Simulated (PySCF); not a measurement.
**AtCl⁺: changing the method**

Aim: see what other levels and later steps give for AtCl⁺.

Method: each script names its method and basis; program: PySCF 2.14.0.

6 further runs of the same task are left out: 1 for a known fault of the program, 5 that didn't finish.

### 1 Starting geometry

AtCl⁺: 2 atoms, charge 1, spin multiplicity 2.

Bond lengths: At1–Cl2 2.370 Å.

### 2 The base run

Contents of input.py:

```python
from pyscf import gto, scf

mol = gto.M(
    atom='At 0 0 0; Cl 0 0 2.37',
    basis='def2-svp',
    ecp={'At': 'def2-svp'},
    charge=1,
    spin=1,
    verbose=4,
)
mf = scf.UHF(mol)
mf.kernel()
mf.mulliken_pop()
mf.dip_moment()
print('orbital energies (hartree):', [e[max(0, n-3):n+3].round(4) for e, n in zip(mf.mo_energy, mol.nelec)])
```

On the command line:

```console
> python input.py
```

Standard output:

```text
PySCF version 2.14.0

[INPUT] verbose = 4
[INPUT] num. atoms = 2
[INPUT] num. electrons = 41
[INPUT] charge = 1
[INPUT] spin (= nelec alpha-beta = 2S) = 1
[INPUT] symmetry False subgroup None
[INPUT] Mole.unit = angstrom
[INPUT] Symbol           X                Y                Z      unit          X                Y                Z       unit  Magmom
[INPUT]  1 At     0.000000000000   0.000000000000   0.000000000000 AA    0.000000000000   0.000000000000   0.000000000000 Bohr   0.0
[INPUT]  2 Cl     0.000000000000   0.000000000000   2.370000000000 AA    0.000000000000   0.000000000000   4.478650915219 Bohr   0.0

nuclear repulsion = 94.8946475278481
number of shells = 18
number of NR pGTOs = 97
number of NR cGTOs = 44
basis = def2-svp
ecp = {'At': 'def2-svp'}

******** <class 'pyscf.scf.uhf.UHF'> ********
method = UHF
initial guess = minao
damping factor = 0
level_shift factor = 0
DIIS = <class 'pyscf.scf.diis.CDIIS'>
diis_start_cycle = 1
diis_space = 8
diis_damp = 0
SCF conv_tol = 1e-09
SCF conv_tol_grad = None
SCF max_cycles = 50
direct_scf = True
direct_scf_tol = 1e-13
number electrons alpha = 21  beta = 20
Set gradient conv threshold to 3.16228e-05
init E= -687.934780804645
[... the frontier-level lines of each cycle are left out ...]

cycle= 1 E= -719.212911890617  delta_E= -31.3  |g|= 1.39  |ddm|=  8.4
cycle= 2 E= -719.732567019984  delta_E= -0.52  |g|= 1.04  |ddm|= 3.55
cycle= 3 E= -720.335032713425  delta_E= -0.602  |g|= 0.0872  |ddm|=  1.4
cycle= 4 E= -720.343464452429  delta_E= -0.00843  |g|= 0.045  |ddm|= 0.176
cycle= 5 E= -720.346304888325  delta_E= -0.00284  |g|= 0.0222  |ddm|= 0.0831
cycle= 6 E= -720.34835097939  delta_E= -0.00205  |g|= 0.0165  |ddm|= 0.079
cycle= 7 E= -720.350342910213  delta_E= -0.00199  |g|= 0.00763  |ddm|= 0.116
cycle= 8 E= -720.350727999881  delta_E= -0.000385  |g|= 0.00369  |ddm|= 0.0663
cycle= 9 E= -720.350743520454  delta_E= -1.55e-05  |g|= 0.003  |ddm|= 0.0141
cycle= 10 E= -720.350778792103  delta_E= -3.53e-05  |g|= 0.00209  |ddm|= 0.018
cycle= 11 E= -720.350818233386  delta_E= -3.94e-05  |g|= 0.000964  |ddm|= 0.0221
cycle= 12 E= -720.350829507587  delta_E= -1.13e-05  |g|= 0.00045  |ddm|= 0.0186
cycle= 13 E= -720.350830015583  delta_E= -5.08e-07  |g|= 0.000155  |ddm|= 0.00308
cycle= 14 E= -720.350830067854  delta_E= -5.23e-08  |g|= 2e-05  |ddm|= 0.000826
cycle= 15 E= -720.350830068544  delta_E= -6.9e-10  |g|= 4.17e-06  |ddm|= 6.9e-05
Extra cycle  E= -720.350830068561  delta_E= -1.68e-11  |g|= 2.01e-06  |ddm|= 5.77e-06
converged SCF energy = -720.350830068561  <S^2> = 0.76788327  2S+1 = 2.017804
 ** Mulliken pop       alpha | beta **
pop of  0 At 5s        1.42240 | 1.42265
pop of  0 At 6s       -0.38187 | -0.38152
pop of  0 At 7s        0.67815 | 0.69450
pop of  0 At 8s        0.26627 | 0.24901
pop of  0 At 5px       0.51837 | 0.54501
pop of  0 At 5py       0.51883 | 0.53106
pop of  0 At 5pz       0.53757 | 0.54262
pop of  0 At 6px       0.49477 | 0.45851
pop of  0 At 6py       0.49432 | 0.47782
pop of  0 At 6pz       0.46791 | 0.46137
pop of  0 At 7px       0.59687 | 0.19672
pop of  0 At 7py       0.58816 | 0.40444
pop of  0 At 7pz       0.32271 | 0.24853
pop of  0 At 8px       0.38970 | 0.15919
pop of  0 At 8py       0.39829 | 0.30299
pop of  0 At 8pz       0.15242 | 0.11214
pop of  0 At 5dxy      0.98184 | 0.98657
pop of  0 At 5dyz      0.98346 | 0.98585
pop of  0 At 5dz^2     0.98304 | 0.98614
pop of  0 At 5dxz      0.98299 | 0.98690
pop of  0 At 5dx2-y2    0.98177 | 0.98657
pop of  0 At 6dxy      0.01857 | 0.01420
pop of  0 At 6dyz      0.02758 | 0.02598
pop of  0 At 6dz^2     0.03617 | 0.03272
pop of  0 At 6dxz      0.02841 | 0.02645
pop of  0 At 6dx2-y2    0.01830 | 0.01357
pop of  1 Cl 1s        0.99976 | 0.99976
pop of  1 Cl 2s        0.99627 | 0.99622
pop of  1 Cl 3s        0.63671 | 0.63295
pop of  1 Cl 4s        0.35899 | 0.35951
pop of  1 Cl 2px       0.99167 | 0.99095
pop of  1 Cl 2py       0.99169 | 0.99137
pop of  1 Cl 2pz       0.98657 | 0.98773
pop of  1 Cl 3px       0.40470 | 0.36959
pop of  1 Cl 3py       0.40458 | 0.38873
pop of  1 Cl 3pz       0.20483 | 0.25316
pop of  1 Cl 4px       0.59041 | 0.57075
pop of  1 Cl 4py       0.59091 | 0.58261
pop of  1 Cl 4pz       0.32229 | 0.39348
pop of  1 Cl 3dxy      0.00001 | 0.00001
pop of  1 Cl 3dyz      0.00219 | 0.00251
pop of  1 Cl 3dz^2     0.00930 | 0.00813
pop of  1 Cl 3dxz      0.00211 | 0.00258
pop of  1 Cl 3dx2-y2    0.00000 | 0.00000
In total            21.00000 | 20.00000
 ** Mulliken atomic charges   ( Nelec_alpha | Nelec_beta ) **
charge of  0At =      1.02302  (    12.50701     11.46997 )
charge of  1Cl =     -0.02302  (     8.49299      8.53003 )

WARN: System has nonzero charge 1; the dipole moment is origin-dependent.
Location of origin: [0. 0. 0.]

Dipole moment(X, Y, Z, Debye):  0.00000,  0.00000,  0.25740
orbital energies (hartree): [array([-0.7372, -0.6707, -0.6347, -0.2444,  0.1291,  0.1844]), array([-0.7319, -0.7013, -0.6173, -0.3145, -0.2333,  0.1553])]
```

It took 1.1 s on 1 thread, shared host.

In short: E(SCF) = -720.350830 Eh, 15 cycles, ⟨S²⟩ = 0.768.

The bond length is a typed value, not an optimised one. The dipole of an ion depends on the origin.

### 3 Gradient

Variant 1 changes step after the SCF: analyze → gradient.

Edit input.py of step 2 so:

```diff
@@ -12,3 +12,3 @@
 mf.kernel()
-mf.mulliken_pop()
+mf.nuc_grad_method().kernel()
 mf.dip_moment()
```

On the command line:

```console
> python input.py
```

Standard output:

```text
[... 36 set-up lines left out, the same as in an earlier log ...]
init E= -687.934780804645
[... the frontier-level lines of each cycle are left out ...]

cycle= 1 E= -719.212911890617  delta_E= -31.3  |g|= 1.39  |ddm|=  8.4
cycle= 2 E= -719.732567019984  delta_E= -0.52  |g|= 1.04  |ddm|= 3.55
cycle= 3 E= -720.335032713425  delta_E= -0.602  |g|= 0.0872  |ddm|=  1.4
cycle= 4 E= -720.343464452429  delta_E= -0.00843  |g|= 0.045  |ddm|= 0.176
cycle= 5 E= -720.346304888325  delta_E= -0.00284  |g|= 0.0222  |ddm|= 0.0831
cycle= 6 E= -720.34835097939  delta_E= -0.00205  |g|= 0.0165  |ddm|= 0.079
cycle= 7 E= -720.350342910213  delta_E= -0.00199  |g|= 0.00763  |ddm|= 0.116
cycle= 8 E= -720.350727999881  delta_E= -0.000385  |g|= 0.00369  |ddm|= 0.0663
cycle= 9 E= -720.350743520454  delta_E= -1.55e-05  |g|= 0.003  |ddm|= 0.0141
cycle= 10 E= -720.350778792103  delta_E= -3.53e-05  |g|= 0.00209  |ddm|= 0.018
cycle= 11 E= -720.350818233386  delta_E= -3.94e-05  |g|= 0.000964  |ddm|= 0.0221
cycle= 12 E= -720.350829507587  delta_E= -1.13e-05  |g|= 0.00045  |ddm|= 0.0186
cycle= 13 E= -720.350830015583  delta_E= -5.08e-07  |g|= 0.000155  |ddm|= 0.00308
cycle= 14 E= -720.350830067854  delta_E= -5.23e-08  |g|= 2e-05  |ddm|= 0.000826
cycle= 15 E= -720.350830068544  delta_E= -6.9e-10  |g|= 4.17e-06  |ddm|= 6.9e-05
Extra cycle  E= -720.350830068561  delta_E= -1.68e-11  |g|= 2.01e-06  |ddm|= 5.77e-06
converged SCF energy = -720.350830068561  <S^2> = 0.76788327  2S+1 = 2.017804

******** <class 'pyscf.grad.uhf.Gradients'> for <class 'pyscf.scf.uhf.UHF'> ********
unit = Eh/Bohr
--------------- UHF gradients ---------------
         x                y                z
0 At    -0.0000000000    -0.0000000000     0.0069774506
1 Cl     0.0000000000     0.0000000000    -0.0069774506
----------------------------------------------

WARN: System has nonzero charge 1; the dipole moment is origin-dependent.
Location of origin: [0. 0. 0.]

Dipole moment(X, Y, Z, Debye):  0.00000,  0.00000,  0.25740
orbital energies (hartree): [array([-0.7372, -0.6707, -0.6347, -0.2444,  0.1291,  0.1844]), array([-0.7319, -0.7013, -0.6173, -0.3145, -0.2333,  0.1553])]
```

Run time: 2.2 s. Hardware: 1 thread, shared host.

Outcome: E(SCF) = -720.350830 Eh (no change), 15 cycles, ⟨S²⟩ = 0.768, gradient on the second atom -0.0070 Eh/bohr.

### 4 Geometry optimisation

Variant 2 changes step after the SCF: analyze → optimize.

Contents of input.py:

```python
from pyscf import gto, scf
from pyscf.geomopt.geometric_solver import optimize

mol = gto.M(
    atom='At 0 0 0; Cl 0 0 2.37',
    basis='def2-svp',
    ecp={'At': 'def2-svp'},
    charge=1,
    spin=1,
    verbose=4,
)
mf = scf.UHF(mol)
mf.kernel()
mol_eq = optimize(mf, maxsteps=30)
print('optimised geometry (angstrom)')
print(mol_eq.tostring('raw'))
print('orbital energies (hartree):', [e[max(0, n-3):n+3].round(4) for e, n in zip(mf.mo_energy, mol.nelec)])
```

On the command line:

```console
> python input.py
```

Standard output:

```text
[... 36 set-up lines left out, the same as in an earlier log ...]
init E= -687.934780804645
[... the frontier-level lines of each cycle are left out ...]

cycle= 1 E= -719.212911890617  delta_E= -31.3  |g|= 1.39  |ddm|=  8.4
cycle= 2 E= -719.732567019984  delta_E= -0.52  |g|= 1.04  |ddm|= 3.55
cycle= 3 E= -720.335032713425  delta_E= -0.602  |g|= 0.0872  |ddm|=  1.4
cycle= 4 E= -720.343464452429  delta_E= -0.00843  |g|= 0.045  |ddm|= 0.176
cycle= 5 E= -720.346304888325  delta_E= -0.00284  |g|= 0.0222  |ddm|= 0.0831
cycle= 6 E= -720.34835097939  delta_E= -0.00205  |g|= 0.0165  |ddm|= 0.079
cycle= 7 E= -720.350342910213  delta_E= -0.00199  |g|= 0.00763  |ddm|= 0.116
cycle= 8 E= -720.350727999881  delta_E= -0.000385  |g|= 0.00369  |ddm|= 0.0663
cycle= 9 E= -720.350743520454  delta_E= -1.55e-05  |g|= 0.003  |ddm|= 0.0141
cycle= 10 E= -720.350778792103  delta_E= -3.53e-05  |g|= 0.00209  |ddm|= 0.018
cycle= 11 E= -720.350818233386  delta_E= -3.94e-05  |g|= 0.000964  |ddm|= 0.0221
cycle= 12 E= -720.350829507587  delta_E= -1.13e-05  |g|= 0.00045  |ddm|= 0.0186
cycle= 13 E= -720.350830015583  delta_E= -5.08e-07  |g|= 0.000155  |ddm|= 0.00308
cycle= 14 E= -720.350830067854  delta_E= -5.23e-08  |g|= 2e-05  |ddm|= 0.000826
cycle= 15 E= -720.350830068544  delta_E= -6.9e-10  |g|= 4.17e-06  |ddm|= 6.9e-05
Extra cycle  E= -720.350830068561  delta_E= -1.68e-11  |g|= 2.01e-06  |ddm|= 5.77e-06
converged SCF energy = -720.350830068561  <S^2> = 0.76788327  2S+1 = 2.017804
Create scanner for <class 'pyscf.grad.uhf.Gradients'>
Create scanner for <class 'pyscf.scf.uhf.UHF'>
input.py

Current date and time:

#|     Arguments passed to driver run_optimizer():      |#
logIni                    <dir>
maxiter                   30
----------------------------------------------------------
Custom engine selected.
Bonds will be generated from interatomic distances less than 1.20 times sum of covalent radii
6 internal coordinates being used (instead of 6 Cartesians)
Internal coordinate system (atoms numbered from 1):
Distance 1-2
Translation-X 1-2
Translation-Y 1-2
Translation-Z 1-2
Rotation-A 1-2
Rotation-B 1-2
Rotation-C 1-2
> ===== Optimization Info: ====
> Job type: Energy minimization
> Maximum number of optimization cycles: 30
> Initial / maximum trust radius (Angstrom): 0.100 / 0.300
> Convergence Criteria:
> Will converge when all 5 criteria are reached:
>  |Delta-E| < 1.00e-06
>  RMS-Grad  < 3.00e-04
>  Max-Grad  < 4.50e-04
>  RMS-Disp  < 1.20e-03
>  Max-Disp  < 1.80e-03
> === End Optimization Info ===

Geometry optimization cycle 1
Cartesian coordinates (Angstrom)
 Atom        New coordinates             dX        dY        dZ
  At   0.000000   0.000000   0.000000    0.000000  0.000000  0.000000
  Cl   0.000000   0.000000   2.370000    0.000000  0.000000  0.000000

WARN: Mole.unit (angstrom) is changed to Bohr

New geometry
   1 At     0.000000000000   0.000000000000   0.000000000000 AA    0.000000000000   0.000000000000   0.000000000000 Bohr
   2 Cl     0.000000000000   0.000000000000   2.370000000000 AA    0.000000000000   0.000000000000   4.478650915219 Bohr

******** <class 'pyscf.scf.hf.UHF_Scanner'> ********
method = UHF_Scanner
initial guess = minao
damping factor = 0
level_shift factor = 0
DIIS = <class 'pyscf.scf.diis.CDIIS'>
diis_start_cycle = 1
diis_space = 8
diis_damp = 0
SCF conv_tol = 1e-09
SCF conv_tol_grad = None
SCF max_cycles = 50
direct_scf = True
direct_scf_tol = 1e-13
number electrons alpha = 21  beta = 20
Set gradient conv threshold to 3.16228e-05
init E= -720.350830068561
cycle= 1 E= -720.350830068565  delta_E= -4.55e-12  |g|= 1.08e-06  |ddm|= 2.68e-06
Extra cycle  E= -720.350830068566  delta_E= -9.09e-13  |g|= 5.88e-07  |ddm|= 1.41e-06
converged SCF energy = -720.350830068566  <S^2> = 0.76788319  2S+1 = 2.0178039

******** <class 'pyscf.grad.rhf.Gradients_Scanner'> for <class 'pyscf.scf.hf.UHF_Scanner'> ********
unit = Eh/Bohr
--------------- UHF_Scanner gradients ---------------
         x                y                z
0 At     0.0000000000    -0.0000000000     0.0069773627
1 Cl    -0.0000000000     0.0000000000    -0.0069773627
----------------------------------------------
cycle 1: E = -720.350830069  dE = -720.351  norm(grad) = 0.00986748
Step    0 : Gradient = 6.977e-03/6.977e-03 (rms/max) Energy = -720.3508300686
Hessian Eigenvalues: 5.00000e-02 5.00000e-02 5.00000e-02 ... 5.00000e-02 5.00000e-02 1.23779e-01

Geometry optimization cycle 2
Cartesian coordinates (Angstrom)
 Atom        New coordinates             dX        dY        dZ
  At  -0.000000   0.000000  -0.014915   -0.000000  0.000000 -0.014915
  Cl   0.000000  -0.000000   2.384915    0.000000 -0.000000  0.014915
New geometry
   1 At    -0.000000000000   0.000000000000  -0.014914761760 AA   -0.000000000000   0.000000000000  -0.028184814939 Bohr
   2 Cl     0.000000000000  -0.000000000000   2.384914761762 AA    0.000000000000  -0.000000000000   4.506835730163 Bohr

******** <class 'pyscf.scf.hf.UHF_Scanner'> ********
method = UHF_Scanner
initial guess = minao
damping factor = 0
level_shift factor = 0
DIIS = <class 'pyscf.scf.diis.CDIIS'>
diis_start_cycle = 1
diis_space = 8
diis_damp = 0
SCF conv_tol = 1e-09
SCF conv_tol_grad = None
SCF max_cycles = 50
direct_scf = True
direct_scf_tol = 1e-13
number electrons alpha = 21  beta = 20
Set gradient conv threshold to 3.16228e-05
init E= -720.340025583555
cycle= 1 E= -720.350907446002  delta_E= -0.0109  |g|= 0.0056  |ddm|= 0.0234
cycle= 2 E= -720.350936272891  delta_E= -2.88e-05  |g|= 0.00242  |ddm|= 0.00886
cycle= 3 E= -720.350943748963  delta_E= -7.48e-06  |g|= 0.00128  |ddm|= 0.00387
cycle= 4 E= -720.350950948238  delta_E= -7.2e-06  |g|= 0.000965  |ddm|= 0.0049
cycle= 5 E= -720.350956531258  delta_E= -5.58e-06  |g|= 0.000721  |ddm|= 0.00529
cycle= 6 E= -720.350960772713  delta_E= -4.24e-06  |g|= 0.000512  |ddm|= 0.00599
cycle= 7 E= -720.350963361508  delta_E= -2.59e-06  |g|= 0.000334  |ddm|= 0.00534
cycle= 8 E= -720.350964873752  delta_E= -1.51e-06  |g|= 8.82e-05  |ddm|= 0.00643
cycle= 9 E= -720.350964932064  delta_E= -5.83e-08  |g|= 2.16e-05  |ddm|= 0.00131
cycle= 10 E= -720.350964933299  delta_E= -1.23e-09  |g|= 3.6e-06  |ddm|= 0.000165
cycle= 11 E= -720.350964933322  delta_E= -2.32e-11  |g|= 8.83e-07  |ddm|= 1.75e-05
Extra cycle  E= -720.350964933322  delta_E= 2.27e-13  |g|= 4.46e-07  |ddm|= 1.52e-06
converged SCF energy = -720.350964933322  <S^2> = 0.77611337  2S+1 = 2.0259451

******** <class 'pyscf.grad.rhf.Gradients_Scanner'> for <class 'pyscf.scf.hf.UHF_Scanner'> ********
unit = Eh/Bohr
--------------- UHF_Scanner gradients ---------------
         x                y                z
0 At    -0.0000000000     0.0000000000    -0.0018784593
1 Cl     0.0000000000    -0.0000000000     0.0018784593
----------------------------------------------
cycle 2: E = -720.350964933  dE = -0.000134865  norm(grad) = 0.00265654
Step    1 : Displace = 1.491e-02/1.491e-02 (rms/max) Trust = 1.000e-01 (=) Grad = 1.878e-03/1.878e-03 (rms/max) E (change) = -720.3509649333 (-1.349e-04) Quality = 0.686
Hessian Eigenvalues: 5.00000e-02 5.00000e-02 5.00000e-02 ... 5.00000e-02 5.00000e-02 1.57103e-01

Geometry optimization cycle 3
Cartesian coordinates (Angstrom)
 Atom        New coordinates             dX        dY        dZ
  At   0.000000   0.000000  -0.011751    0.000000 -0.000000  0.003164
  Cl  -0.000000  -0.000000   2.381751   -0.000000  0.000000 -0.003164
New geometry
   1 At     0.000000000000   0.000000000000  -0.011751105924 AA    0.000000000000   0.000000000000  -0.022206371857 Bohr
   2 Cl    -0.000000000000  -0.000000000000   2.381751105928 AA   -0.000000000000  -0.000000000000   4.500857287084 Bohr

******** <class 'pyscf.scf.hf.UHF_Scanner'> ********
method = UHF_Scanner
initial guess = minao
damping factor = 0
level_shift factor = 0
DIIS = <class 'pyscf.scf.diis.CDIIS'>
diis_start_cycle = 1
diis_space = 8
diis_damp = 0
SCF conv_tol = 1e-09
SCF conv_tol_grad = None
SCF max_cycles = 50
direct_scf = True
direct_scf_tol = 1e-13
number electrons alpha = 21  beta = 20
Set gradient conv threshold to 3.16228e-05
init E= -720.353345336951
cycle= 1 E= -720.35097427573  delta_E= 0.00237  |g|= 0.00119  |ddm|= 0.0049
cycle= 2 E= -720.350975633608  delta_E= -1.36e-06  |g|= 0.000526  |ddm|= 0.0019
cycle= 3 E= -720.350976013007  delta_E= -3.79e-07  |g|= 0.000299  |ddm|= 0.000864
cycle= 4 E= -720.350976424026  delta_E= -4.11e-07  |g|= 0.000229  |ddm|= 0.00121
cycle= 5 E= -720.350976761091  delta_E= -3.37e-07  |g|= 0.00017  |ddm|= 0.00137
cycle= 6 E= -720.350977012763  delta_E= -2.52e-07  |g|= 0.000115  |ddm|= 0.00157
cycle= 7 E= -720.350977147186  delta_E= -1.34e-07  |g|= 6.78e-05  |ddm|= 0.00133
cycle= 8 E= -720.35097720166  delta_E= -5.45e-08  |g|= 1.72e-05  |ddm|= 0.00119
cycle= 9 E= -720.350977203507  delta_E= -1.85e-09  |g|= 4.27e-06  |ddm|= 0.00022
cycle= 10 E= -720.350977203548  delta_E= -4.17e-11  |g|= 7.57e-07  |ddm|= 2.83e-05
Extra cycle  E= -720.35097720355  delta_E= -1.14e-12  |g|= 3.57e-07  |ddm|= 1.29e-06
converged SCF energy = -720.35097720355  <S^2> = 0.77390856  2S+1 = 2.0237673

******** <class 'pyscf.grad.rhf.Gradients_Scanner'> for <class 'pyscf.scf.hf.UHF_Scanner'> ********
unit = Eh/Bohr
--------------- UHF_Scanner gradients ---------------
         x                y                z
0 At     0.0000000000     0.0000000000    -0.0001590800
1 Cl    -0.0000000000    -0.0000000000     0.0001590800
----------------------------------------------
cycle 3: E = -720.350977204  dE = -1.22702e-05  norm(grad) = 0.000224973
Step    2 : Displace = 3.164e-03/3.164e-03 (rms/max) Trust = 1.000e-01 (=) Grad = 1.591e-04/1.591e-04 (rms/max) E (change) = -720.3509772035 (-1.227e-05) Quality = 1.093
Hessian Eigenvalues: 5.00000e-02 5.00000e-02 5.00000e-02 ... 5.00000e-02 5.00000e-02 1.43798e-01

Geometry optimization cycle 4
Cartesian coordinates (Angstrom)
 Atom        New coordinates             dX        dY        dZ
  At  -0.000000  -0.000000  -0.011458   -0.000000 -0.000000  0.000293
  Cl   0.000000   0.000000   2.381458    0.000000  0.000000 -0.000293
New geometry
   1 At    -0.000000000000  -0.000000000000  -0.011458399009 AA   -0.000000000000  -0.000000000000  -0.021653235953 Bohr
   2 Cl     0.000000000000   0.000000000000   2.381458399015 AA    0.000000000000   0.000000000000   4.500304151183 Bohr

******** <class 'pyscf.scf.hf.UHF_Scanner'> ********
method = UHF_Scanner
initial guess = minao
damping factor = 0
level_shift factor = 0
DIIS = <class 'pyscf.scf.diis.CDIIS'>
diis_start_cycle = 1
diis_space = 8
diis_damp = 0
SCF conv_tol = 1e-09
SCF conv_tol_grad = None
SCF max_cycles = 50
direct_scf = True
direct_scf_tol = 1e-13
number electrons alpha = 21  beta = 20
Set gradient conv threshold to 3.16228e-05
init E= -720.351196078374
cycle= 1 E= -720.350977264962  delta_E= 0.000219  |g|= 0.00011  |ddm|= 0.000455
cycle= 2 E= -720.350977276467  delta_E= -1.15e-08  |g|= 4.84e-05  |ddm|= 0.000175
cycle= 3 E= -720.350977279621  delta_E= -3.15e-09  |g|= 2.71e-05  |ddm|= 7.9e-05
cycle= 4 E= -720.350977282943  delta_E= -3.32e-09  |g|= 2.06e-05  |ddm|= 0.000108
cycle= 5 E= -720.350977285623  delta_E= -2.68e-09  |g|= 1.53e-05  |ddm|= 0.000121
cycle= 6 E= -720.350977287625  delta_E= -2e-09  |g|= 1.04e-05  |ddm|= 0.000138
cycle= 7 E= -720.350977288712  delta_E= -1.09e-09  |g|= 6.27e-06  |ddm|= 0.000117
cycle= 8 E= -720.350977289187  delta_E= -4.75e-10  |g|= 1.61e-06  |ddm|= 0.000111
Extra cycle  E= -720.350977289191  delta_E= -3.87e-12  |g|= 1.06e-06  |ddm|= 3.57e-06
converged SCF energy = -720.350977289191  <S^2> = 0.7737241  2S+1 = 2.023585

******** <class 'pyscf.grad.rhf.Gradients_Scanner'> for <class 'pyscf.scf.hf.UHF_Scanner'> ********
unit = Eh/Bohr
--------------- UHF_Scanner gradients ---------------
         x                y                z
0 At     0.0000000000     0.0000000000     0.0000049370
1 Cl    -0.0000000000    -0.0000000000    -0.0000049370
----------------------------------------------
cycle 4: E = -720.350977289  dE = -8.56413e-08  norm(grad) = 6.982e-06
Step    3 : Displace = 2.927e-04/2.927e-04 (rms/max) Trust = 1.414e-01 (+) Grad = 4.937e-06/4.937e-06 (rms/max) E (change) = -720.3509772892 (-8.564e-08) Quality = 0.973
Hessian Eigenvalues: 5.00000e-02 5.00000e-02 5.00000e-02 ... 5.00000e-02 5.00000e-02 1.43798e-01
Converged! =D

    #| If this code has benefited your research, please support us by citing: |#
    #| Wang, L.-P.; Song, C.C. (2016) "Geometry optimization made simple with |#
    #| translation and rotation coordinates", J. Chem, Phys. 144, 214108.     |#
    #|                                     |#
optimised geometry (angstrom)
At         -0.00000000       -0.00000000       -0.01145840
Cl          0.00000000        0.00000000        2.38145840
orbital energies (hartree): [array([-0.7372, -0.6707, -0.6347, -0.2444,  0.1291,  0.1844]), array([-0.7319, -0.7013, -0.6173, -0.3145, -0.2333,  0.1553])]
```

Run time: 6.1 s. Hardware: 1 thread, shared host.

Outcome: at the starting geometry E(SCF) = -720.350830 Eh (no change), 15 cycles, ⟨S²⟩ = 0.768, optimised bond 2.393 Å in 4 steps; the optimisation lowers the energy by 0.004 eV.

Step by step:

```csv
step,energy from step 1 (hartree)
1,0.000000
2,-0.000135
3,-0.000147
4,-0.000147
```

The bond:

| bond | before (Å) | after (Å) | change (Å) |
| --- | --- | --- | --- |
| At1–Cl2 | 2.370 | 2.393 | +0.023 |

[end of part 1 of 2]
